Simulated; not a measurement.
**Be5Au (F-43m): charge-density difference against the sublattices in Python**

Computed with an electronic-structure code, driven from Python. Level of theory: DFT LDA, plane waves, PAW.

### Step 1. Starting point

It takes space group F-43m (No. 216, cubic). Conventional cell: a = 6.097 Å, b = 6.097 Å, c = 6.097 Å, α = 90.00°, β = 90.00°, γ = 90.00°. Be (site symmetry 3m) has 6 Be at 2.16 Å as nearest neighbours. Around Be (site symmetry -43m) lie 12 Be at 2.53 Å and 4 Au at 2.64 Å. Au (site symmetry -43m) is surrounded by 16 Be at 2.53 to 2.64 Å.

The script holds or builds the structure itself.

### Step 2. Script

be5au.py reads:

```python
"""Charge transfer in Be5Au from a density difference."""

import dft as az
import numpy as np

XC = "LDA"
FILLING = "Fermi-Dirac"
ECUT = 460
KGRID = (7, 7, 7)

VECTORS = np.array([
    [0.0, 3.0485, 3.0485],
    [3.0485, 0.0, 3.0485],
    [3.0485, 3.0485, 0.0],
])
SITES = [
    ("Be", (0.625, 0.625, 0.625)),
    ("Be", (0.125, 0.625, 0.625)),
    ("Be", (0.625, 0.625, 0.125)),
    ("Be", (0.625, 0.125, 0.625)),
    ("Be", (0.25, 0.25, 0.25)),
    ("Au", (0.0, 0.0, 0.0)),
]


def make_crystal(cell):
    crystal = az.Crystal(lattice=az.Lattice.of(cell))
    for symbol, position in SITES:
        crystal = crystal.atom(symbol, position)
    return crystal


def main() -> None:
    # same cell, cutoff and mesh for the crystal and its parts
    def solve(crystal):
        return (
            crystal.calculation()
            .functional(XC)
            .occupations(FILLING)
            .initial_density(normalization="atom")
            .basis(ECUT, grid_basis="typed")
            .kpoints(*KGRID)
            .density()
            .run(threads=1)
        )


    whole = solve(make_crystal(VECTORS))
    difference = whole.density().channels[0].density_e_per_ang3.copy()
    binding = whole.report["free_energy_ev"]
    for element in ["Be", "Au"]:
        part = az.Crystal(lattice=az.Lattice.of(VECTORS))
        for symbol, position in SITES:
            if symbol == element:
                part = part.atom(symbol, position)
        alone = solve(part)
        difference -= alone.density().channels[0].density_e_per_ang3
        binding -= alone.report["free_energy_ev"]
        print(f"{element} sublattice: {alone.report['n_electrons']:g} electrons, {alone.report['n_iterations']} iterations")

    voxel = abs(np.linalg.det(VECTORS)) / difference.size
    print(f"energy of the crystal less its unpolarised sublattices: {binding / len(SITES):.4f} eV/atom")
    print(f"net charge of the difference {difference.sum() * voxel:.5f} e, charge moved {0.5 * np.abs(difference).sum() * voxel:.3f} e")
    print(f"extremes {difference.min():.4f} and {difference.max():.4f} e/A^3")
    for (symbol, position) in SITES:
        index = tuple(int(round(p * n)) % n for p, n in zip(position, difference.shape))
        print(f"  change of the pseudo-density at the grid point nearest {symbol}: {difference[index]:+.4f} e/A^3")


if __name__ == "__main__":
    main()
```

### Step 3. Launch

The run is started by

```bash
$ python be5au.py
```

**Question.** How long does this script take on 1 thread of Arm Neoverse V1, shared host, and how much memory does it need?

About 6.3 s, with a peak of 0.37 GiB.
